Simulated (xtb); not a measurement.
**C2H5ClGe (SMILES Cl/C=[CH]/[GeH3]) at GFN0-xTB**

Aim: the vertical singlet–triplet gap of C2H5ClGe at GFN0-xTB, from 2 runs. 

The calculation is run with xtb 6.7.1.

14 further runs of the same task are left out: 14 set aside as unsound or not needed.

### 1 The structure to begin with

The species is C2H5ClGe (9 atoms), meant as a singlet with charge 0. SMILES: `Cl/C=[CH]/[GeH3]`. Geometry: a GFN2-xTB relaxation, a rough one for these elements and not checked as a minimum.

Bond lengths: Cl1–C2 1.722 Å, C2–C3 1.322 Å, C3–Ge4 1.946 Å, C2–H5 1.080 Å, C3–H6 1.081 Å, Ge4–H7 1.492 Å, Ge4–H8 1.492 Å, Ge4–H9 1.491 Å. Some angles: Cl1–C2–C3 123.6°, C2–C3–Ge4 121.9°, Cl1–C2–H5 112.9°, C3–C2–H5 123.5°, C2–C3–H6 119.4°, Ge4–C3–H6 118.6°, C3–Ge4–H7 111.0°, C3–Ge4–H8 111.0°, C3–Ge4–H9 109.3°, H7–Ge4–H8 107.8°.

### 2 Energy and gradient at GFN0-xTB

File in.coord:

```
$coord angs
     0.4612900     2.1325100    -2.2420700  Cl
     0.2911900     0.7068100    -1.2917800  C
    -0.0315100     0.7160700    -0.0102800  C
    -0.2111500    -0.9265300     1.0185100  Ge
     0.4749300    -0.1970100    -1.8539900  H
    -0.2022200     1.6604300     0.4872400  H
     1.0660300    -1.6976800     1.0234600  H
    -1.2719200    -1.8042900     0.4444400  H
    -0.5766400    -0.5903200     2.4244600  H
$end
```

Launch:

```bash
$ xtb in.coord --grad --gfn0 --chrg 0 -u 0 | tee in.out
```

The program printed:

```text
* xtb version 6.7.1
[...]
[WARNING] Please study the warnings concerning your input carefully
-1- prog_main_parseArguments: The use of '--gfn0' is discouraged, please use '--gfn 0' next time
########################################################################
[...]
          :  # basis functions                  38          :
[...]
          :  # electrons                        24          :
[...]
 Zeroth order Hamiltonian       ...        0 min,  0.000 sec ( 11.482%)
[...]
         ::                     SUMMARY                     ::
         :::::::::::::::::::::::::::::::::::::::::::::::::::::
         :: total energy             -13.355520473491 Eh    ::
         :: gradient norm              0.023816277223 Eh/a0 ::
         :: HOMO-LUMO gap              4.169066462010 eV    ::
         ::.................................................::
         :: H0 energy                -13.389344002005 Eh    ::
         :: repulsion energy           0.136584493371 Eh    ::
         :: electrostat energy        -0.100572695149 Eh    ::
         :: -> Gsolv                   0.000000000000 Eh    ::
         ::    -> Gsasa                0.000000000000 Eh    ::
         ::    -> Gshift               0.000000000000 Eh    ::
         :: dispersion energy         -0.002188269708 Eh    ::
         :: short-range corr.          0.000000000000 Eh    ::
         :: add. restraining           0.000000000000 Eh    ::
         :: total charge               0.000000000000 e     ::
         :::::::::::::::::::::::::::::::::::::::::::::::::::::
[...]
        12        2.0000           -0.4227726             -11.5042 (HOMO)
        13                         -0.2695622              -7.3352 (LUMO)
[...]
     #   Z          covCN         q      C6AA      α(0)
     1  17 Cl       0.932    -0.210   103.729    15.569
     2   6 C        2.829     0.074    27.798     8.612
     3   6 C        2.838    -0.442    43.555    10.781
     4  32 Ge       3.741     0.645   173.553    23.494
     5   1 H        0.926     0.082     1.959     2.189
     6   1 H        0.926     0.194     1.128     1.661
     7   1 H        0.940    -0.113     6.046     3.844
     8   1 H        0.940    -0.113     6.045     3.844
     9   1 H        0.940    -0.117     6.195     3.891
[...]
     #   Z sym  total        # sym  WBO       # sym  WBO       # sym  WBO
 ---------------------------------------------------------------------------
     1  17 Cl   1.207 --     2 C    1.037     3 C    0.107
     2   6 C    3.918 --     3 C    1.844     1 Cl   1.037     5 H    0.951
     3   6 C    3.958 --     2 C    1.844     4 Ge   0.993     6 H    0.944
                             1 Cl   0.107
     4  32 Ge   3.861 --     3 C    0.993     9 H    0.909     8 H    0.905
                             7 H    0.905
     5   1 H    0.988 --     2 C    0.951
     6   1 H    0.990 --     3 C    0.944
     7   1 H    0.970 --     4 Ge   0.905
     8   1 H    0.970 --     4 Ge   0.905
     9   1 H    0.966 --     4 Ge   0.909
 ---------------------------------------------------------------------------
[...]
          | TOTAL ENERGY              -13.355520473491 Eh   |
          | GRADIENT NORM               0.023816277223 Eh/α |
          | HOMO-LUMO GAP               4.169066462010 eV   |
           -------------------------------------------------
[...]
```

Standard error:

```text
normal termination of xtb
```

Wall time 0.034 s (1 thread of Intel Xeon Platinum 8488C (Sapphire Rapids), shared host).

### 3 The triplet

File .CHRG:

```
0
```

File .UHF:

```
2
```

File mol.coord:

```
$coord
      0.871711764029      4.029859858026     -4.236898252240  cl
      0.550269350230      1.335677322147     -2.441110413269  c
     -0.059545270187      1.353176186061     -0.019426384561  c
     -0.399015671215     -1.750887946250      1.924704955193  ge
      0.897487628369     -0.372294943813     -3.503533337795  h
     -0.382140416922      3.137757949112      0.920750156963  h
      2.014504740635     -3.208150247255      1.934059099509  h
     -2.403580452434     -3.409613949401      0.839869878829  h
     -1.089691672504     -1.115543125889      4.581565400110  h
$end
```

Launch:

```bash
$ xtb --json --gfn 0 --grad --parallel 1 -- mol.coord > run.log 2> xtb.err
```

The program printed (excerpt; [...] marks lines left out):

```text
* xtb version 6.7.1
[...]
          :  # basis functions                  38          :
[...]
          :  # electrons                        24          :
[...]
 Zeroth order Hamiltonian       ...        0 min,  0.000 sec ( 12.554%)
[...]
         ::                     SUMMARY                     ::
         :::::::::::::::::::::::::::::::::::::::::::::::::::::
         :: total energy             -13.202310499008 Eh    ::
         :: gradient norm              0.233921010428 Eh/a0 ::
         :: HOMO-LUMO gap              1.535377891019 eV    ::
         ::.................................................::
         :: H0 energy                -13.236134027518 Eh    ::
         :: repulsion energy           0.136584493367 Eh    ::
         :: electrostat energy        -0.100572695149 Eh    ::
         :: -> Gsolv                   0.000000000000 Eh    ::
         ::    -> Gsasa                0.000000000000 Eh    ::
         ::    -> Gshift               0.000000000000 Eh    ::
         :: dispersion energy         -0.002188269708 Eh    ::
         :: short-range corr.          0.000000000000 Eh    ::
         :: add. restraining           0.000000000000 Eh    ::
         :: total charge              -0.000000000000 e     ::
         :::::::::::::::::::::::::::::::::::::::::::::::::::::
[...]
        13        1.0000           -0.2695622              -7.3352 (HOMO)
        14                         -0.2131381              -5.7998 (LUMO)
[...]
          | TOTAL ENERGY              -13.202310499008 Eh   |
          | GRADIENT NORM               0.233921010428 Eh/α |
          | HOMO-LUMO GAP               1.535377891019 eV   |
           -------------------------------------------------
[...]
```

Standard error:

```text
normal termination of xtb
```

Wall time 0.038 s (1 thread of Intel Xeon Platinum 8488C (Sapphire Rapids), shared host).

### 4 Summary of results

Level: GFN0-xTB.

| quantity | value |
| --- | --- |
| singlet: total energy | -13.35552 Eh |
| singlet: dipole moment | 0.80 D |
| singlet: HOMO energy | -11.50 eV |
| singlet: LUMO energy | -7.34 eV |
| singlet: HOMO–LUMO gap | 4.17 eV |
| singlet: dispersion energy | -5.75 kJ/mol |
| singlet: largest force on an atom | 0.838 eV/Å |
| singlet: mean polarisability (D4 model) | 73.9 bohr³ |
| triplet: total energy | -13.20231 Eh |
| triplet: dipole moment | 3.90 D |
| triplet: HOMO energy (partly filled) | -7.34 eV |
| triplet: LUMO energy | -5.80 eV |
| triplet: dispersion energy | -5.75 kJ/mol |
| triplet: largest force on an atom | 8.482 eV/Å |
| triplet: mean polarisability (D4 model) | 73.9 bohr³ |
| vertical energy of the triplet above the singlet | 4.169 eV |

**Reading.** The method runs without spin polarisation, so open shells lack the exchange term that lowers high spin: such gaps come out too high and can have the wrong sign. The largest force (singlet) is 0.84 eV/Å: the shape isn't a stationary point for this species at this level. At this shape the triplet lies 4.17 eV (402 kJ/mol) above the singlet.
